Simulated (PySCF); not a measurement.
# Solver options tried on He

The same problem is solved with other solver options, one edit a run.

Program: PySCF 2.14.0. Level of theory: each script names its method and basis. These are calculated values, not measurements.

3 further runs of the same task are left out: 3 that didn't finish.

**1. The atom**

He: 1 atom, charge 0, spin multiplicity 1.

**2. The run that the others are compared with**

input.py reads:

```python
from pyscf import gto, scf, mp

mol = gto.M(
    atom='He 0 0 0',
    basis='sbkjc',
    charge=0,
    spin=0,
    verbose=4,
)
mf = scf.RHF(mol)
mf.kernel()
mp.MP2(mf).kernel()
mf.dip_moment()
print('orbital energies (hartree):', mf.mo_energy[..., max(0, mol.nelec[1]-3):mol.nelec[0]+3].round(4))
```

Launch:

```
OMP_NUM_THREADS=1 python input.py
```

Its log is not repeated here.

In short: E(SCF) = -2.835680 Eh, 4 cycles, E(MP2) − E(SCF) = -0.01150 Eh.

**3. Damping 0.95**

Run 1 changes damping: none → 0.95.

Changes to input.py since step 2:

```diff
@@ -10,2 +10,4 @@
 mf = scf.RHF(mol)
+mf.damp = 0.95
+mf.diis_start_cycle = 8
 mf.kernel()
```

Launch:

```
OMP_NUM_THREADS=1 python input.py
```

The log of the run (excerpt; [...] marks lines left out):

```text
[lines on the frontier levels of each cycle are left out]
PySCF version 2.14.0

[INPUT] verbose = 4
[INPUT] num. atoms = 1
[INPUT] num. electrons = 2
[INPUT] charge = 0
[INPUT] spin (= nelec alpha-beta = 2S) = 0
[INPUT] symmetry False subgroup None
[INPUT] Mole.unit = angstrom
[INPUT] Symbol           X                Y                Z      unit          X                Y                Z       unit  Magmom
[INPUT]  1 He     0.000000000000   0.000000000000   0.000000000000 AA    0.000000000000   0.000000000000   0.000000000000 Bohr   0.0

nuclear repulsion = 0
number of shells = 2
number of NR pGTOs = 3
number of NR cGTOs = 2
basis = sbkjc
ecp = {}

******** <class 'pyscf.scf.hf.RHF'> ********
method = RHF
initial guess = minao
damping factor = 0.95
level_shift factor = 0
DIIS = <class 'pyscf.scf.diis.CDIIS'>
diis_start_cycle = 8
diis_space = 8
diis_damp = 0
SCF conv_tol = 1e-09
SCF conv_tol_grad = None
SCF max_cycles = 50
direct_scf = True
direct_scf_tol = 1e-13
Set gradient conv threshold to 3.16228e-05
Initial guess from minao.
init E= -2.83023067815302
cycle= 1 E= -2.83567915147906  delta_E= -0.00545  |g|= 0.00201  |ddm|= 0.00407
cycle= 2 E= -2.83567921741866  delta_E= -6.59e-08  |g|= 0.00191  |ddm|= 6.02e-05
cycle= 3 E= -2.8356792773355  delta_E= -5.99e-08  |g|= 0.00182  |ddm|= 5.74e-05
cycle= 4 E= -2.83567933177993  delta_E= -5.44e-08  |g|= 0.00174  |ddm|= 5.47e-05
cycle= 5 E= -2.835679381252  delta_E= -4.95e-08  |g|= 0.00166  |ddm|= 5.22e-05
cycle= 6 E= -2.83567942620603  delta_E= -4.5e-08  |g|= 0.00158  |ddm|= 4.97e-05
cycle= 7 E= -2.83567946705479  delta_E= -4.08e-08  |g|= 0.00151  |ddm|= 4.74e-05
cycle= 8 E= -2.83567987188747  delta_E= -4.05e-07  |g|= 9.89e-05  |ddm|= 0.000903
cycle= 9 E= -2.83567987363301  delta_E= -1.75e-09  |g|= 6.49e-06  |ddm|= 5.93e-05
cycle= 10 E= -2.83567987364057  delta_E= -7.56e-12  |g|= 1.15e-12  |ddm|= 4.17e-06
Extra cycle  E= -2.83567987364057  delta_E=    0  |g|= 7.54e-14  |ddm|= 6.88e-13
converged SCF energy = -2.83567987364057

******** <class 'pyscf.mp.mp2.RMP2'> ********
nocc = 1, nmo = 2
E(RMP2) = -2.84717648704078  E_corr = -0.0114966134002128
E(SCS-RMP2) = -2.84947580972082  E_corr = -0.0137959360802554
E_corr(same-spin) = 0
E_corr(oppo-spin) = -0.0114966134002128
Dipole moment(X, Y, Z, Debye):  0.00000,  0.00000,  0.00000
orbital energies (hartree): [-0.9036  2.0817]
```

It took 0.6 s on 1 thread of Arm Neoverse V2, shared host.

This run: E(SCF) = -2.835680 Eh (no change), 10 cycles, E(MP2) − E(SCF) = -0.01150 Eh.

The script also starts DIIS later, which adds to the count of cycles.

**4. DIIS space 20**

Run 2 changes DIIS space: default → 20.

Changes to input.py since step 2:

```diff
@@ -10,2 +10,3 @@
 mf = scf.RHF(mol)
+mf.diis_space = 20
 mf.kernel()
```

Launch:

```
OMP_NUM_THREADS=1 python input.py
```

The log of the run (excerpt; [...] marks lines left out):

```text
[... 22 set-up lines left out, the same as in an earlier log ...]
damping factor = 0
[... 2 set-up lines left out, the same as in an earlier log ...]
diis_start_cycle = 1
diis_space = 20
[... 8 set-up lines left out, the same as in an earlier log ...]
init E= -2.83023067815302
cycle= 1 E= -2.83567915147906  delta_E= -0.00545  |g|= 0.00201  |ddm|= 0.00407
cycle= 2 E= -2.83567987052686  delta_E= -7.19e-07  |g|= 0.000132  |ddm|= 0.0012
cycle= 3 E= -2.83567987364057  delta_E= -3.11e-09  |g|= 4.72e-10  |ddm|= 8.46e-05
cycle= 4 E= -2.83567987364057  delta_E=    0  |g|= 2.2e-10  |ddm|= 1.62e-10
Extra cycle  E= -2.83567987364057  delta_E= -4.44e-16  |g|= 1.44e-11  |ddm|= 1.32e-10
converged SCF energy = -2.83567987364057

******** <class 'pyscf.mp.mp2.RMP2'> ********
nocc = 1, nmo = 2
E(RMP2) = -2.84717648704078  E_corr = -0.0114966134002165
E(SCS-RMP2) = -2.84947580972083  E_corr = -0.0137959360802598
E_corr(same-spin) = 0
E_corr(oppo-spin) = -0.0114966134002165
Dipole moment(X, Y, Z, Debye):  0.00000,  0.00000,  0.00000
orbital energies (hartree): [-0.9036  2.0817]
```

Wall time 0.57 s (1 thread of Arm Neoverse V2, shared host).

This run: E(SCF) = -2.835680 Eh (no change), 4 cycles, E(MP2) − E(SCF) = -0.01150 Eh.

**5. Damping 0.5**

Run 3 changes damping: none → 0.5.

Changes to input.py since step 2:

```diff
@@ -10,2 +10,4 @@
 mf = scf.RHF(mol)
+mf.damp = 0.5
+mf.diis_start_cycle = 8
 mf.kernel()
```

Launch:

```
OMP_NUM_THREADS=1 python input.py
```

The log of the run (excerpt; [...] marks lines left out):

```text
[lines on the frontier levels of each cycle are left out]
[... 22 set-up lines left out, the same as in an earlier log ...]
damping factor = 0.5
[... 12 set-up lines left out, the same as in an earlier log ...]
init E= -2.83023067815302
cycle= 1 E= -2.83567915147906  delta_E= -0.00545  |g|= 0.00201  |ddm|= 0.00407
cycle= 2 E= -2.83567966873406  delta_E= -5.17e-07  |g|= 0.00107  |ddm|= 0.000602
cycle= 3 E= -2.83567981548266  delta_E= -1.47e-07  |g|= 0.00057  |ddm|= 0.000321
cycle= 4 E= -2.83567985713133  delta_E= -4.16e-08  |g|= 0.000303  |ddm|= 0.000171
cycle= 5 E= -2.83567986895375  delta_E= -1.18e-08  |g|= 0.000162  |ddm|= 9.1e-05
cycle= 6 E= -2.83567987230998  delta_E= -3.36e-09  |g|= 8.62e-05  |ddm|= 4.85e-05
cycle= 7 E= -2.8356798732628  delta_E= -9.53e-10  |g|= 4.59e-05  |ddm|= 2.58e-05
cycle= 8 E= -2.83567987363894  delta_E= -3.76e-10  |g|= 3.01e-06  |ddm|= 2.75e-05
Extra cycle  E= -2.83567987364056  delta_E= -1.62e-12  |g|= 1.98e-07  |ddm|= 1.81e-06
converged SCF energy = -2.83567987364056

******** <class 'pyscf.mp.mp2.RMP2'> ********
nocc = 1, nmo = 2
E(RMP2) = -2.84717648709155  E_corr = -0.0114966134509901
E(SCS-RMP2) = -2.84947580978175  E_corr = -0.0137959361411881
E_corr(same-spin) = 0
E_corr(oppo-spin) = -0.0114966134509901
Dipole moment(X, Y, Z, Debye):  0.00000,  0.00000,  0.00000
orbital energies (hartree): [-0.9036  2.0817]
```

Run time: 0.58 s. Hardware: 1 thread of Arm Neoverse V2, shared host.

This run: E(SCF) = -2.835680 Eh (no change), 8 cycles, E(MP2) − E(SCF) = -0.01150 Eh.

The script also starts DIIS later, which adds to the count of cycles.

**6. Point-group symmetry on**

Run 4 changes point-group symmetry: off → on.

Changes to input.py since step 2:

```diff
@@ -7,2 +7,3 @@
     spin=0,
+    symmetry=True,
     verbose=4,
```

Launch:

```
OMP_NUM_THREADS=1 python input.py
```

The log of the run (excerpt; [...] marks lines left out):

```text
[... 7 set-up lines left out, the same as in an earlier log ...]
[INPUT] symmetry True subgroup None
[... 5 set-up lines left out, the same as in an earlier log ...]
point group symmetry = SO3
symmetry origin: [0. 0. 0.]
symmetry axis x: [1. 0. 0.]
symmetry axis y: [0. 1. 0.]
symmetry axis z: [0. 0. 1.]
num. orbitals of irrep s+0 = 2
[... 6 set-up lines left out, the same as in an earlier log ...]
******** <class 'pyscf.scf.hf_symm.SymAdaptedRHF'> ********
method = SymAdaptedRHF
[... 12 set-up lines left out, the same as in an earlier log ...]
Freeze 0 electrons in irreps []
    2 free electrons in irreps s+0
[... 2 set-up lines left out, the same as in an earlier log ...]
init E= -2.83023067815302
cycle= 1 E= -2.83567915147906  delta_E= -0.00545  |g|= 0.00201  |ddm|= 0.00407
cycle= 2 E= -2.83567987052686  delta_E= -7.19e-07  |g|= 0.000132  |ddm|= 0.0012
cycle= 3 E= -2.83567987364057  delta_E= -3.11e-09  |g|= 4.72e-10  |ddm|= 8.46e-05
cycle= 4 E= -2.83567987364057  delta_E=    0  |g|= 2.2e-10  |ddm|= 1.62e-10
Extra cycle  E= -2.83567987364057  delta_E= -4.44e-16  |g|= 1.44e-11  |ddm|= 1.32e-10
converged SCF energy = -2.83567987364057

******** <class 'pyscf.mp.mp2.RMP2'> ********
nocc = 1, nmo = 2
E(RMP2) = -2.84717648704078  E_corr = -0.0114966134002165
E(SCS-RMP2) = -2.84947580972083  E_corr = -0.0137959360802598
E_corr(same-spin) = 0
E_corr(oppo-spin) = -0.0114966134002165
Dipole moment(X, Y, Z, Debye):  0.00000,  0.00000,  0.00000
orbital energies (hartree): [-0.9036  2.0817]
```

Wall time 0.59 s (1 thread of Arm Neoverse V2, shared host).

Outcome: E(SCF) = -2.835680 Eh (no change), 4 cycles, E(MP2) − E(SCF) = -0.01150 Eh.

**7. All runs together**

| run | E(SCF) (hartree) | from base (eV) | cycles | gap (eV) | after the SCF |
| --- | --- | --- | --- | --- | --- |
| base | -2.835680 | 0 | 4 | 81.23 | MP2 correlation -0.313 eV |
| damping 0.95 | -2.835680 | 0.0000 | 10 | 81.23 | MP2 correlation -0.313 eV |
| DIIS space 20 | -2.835680 | 0.0000 | 4 | 81.23 | MP2 correlation -0.313 eV |
| damping 0.5 | -2.835680 | 0.0000 | 8 | 81.23 | MP2 correlation -0.313 eV |
| point-group symmetry on | -2.835680 | 0.0000 | 4 | 81.23 | MP2 correlation -0.313 eV |

Wall time on 1 thread of Arm Neoverse V2, shared host, start-up included: base 0.59 s; damping 0.95 0.6 s; DIIS space 20 0.57 s; damping 0.5 0.58 s; point-group symmetry on 0.59 s.

Distance from each run's final energy (log10 hartree) by cycle:

| run | cycle 1 | cycle 2 | cycle 3 | cycle 5 | cycle 8 | cycle 12 |
| --- | --- | --- | --- | --- | --- | --- |
| base | -6.1 | -8.5 | < -11 | done | done | done |
| damping 0.95 | -6.1 | -6.2 | -6.2 | -6.3 | -8.8 | done |
| DIIS space 20 | -6.1 | -8.5 | < -11 | done | done | done |
| damping 0.5 | -6.1 | -6.7 | -7.2 | -8.3 | < -11 | done |
| point-group symmetry on | -6.1 | -8.5 | < -11 | done | done | done |

The SCF energy stays the same, to the digits that matter, with damping 0.95 or DIIS space 20 or damping 0.5 or point-group symmetry on. The base needs 4 cycles and the run with damping 0.95 needs 10. The cycles with DIIS space 20 repeat those of the base digit for digit, so the setting never acted.
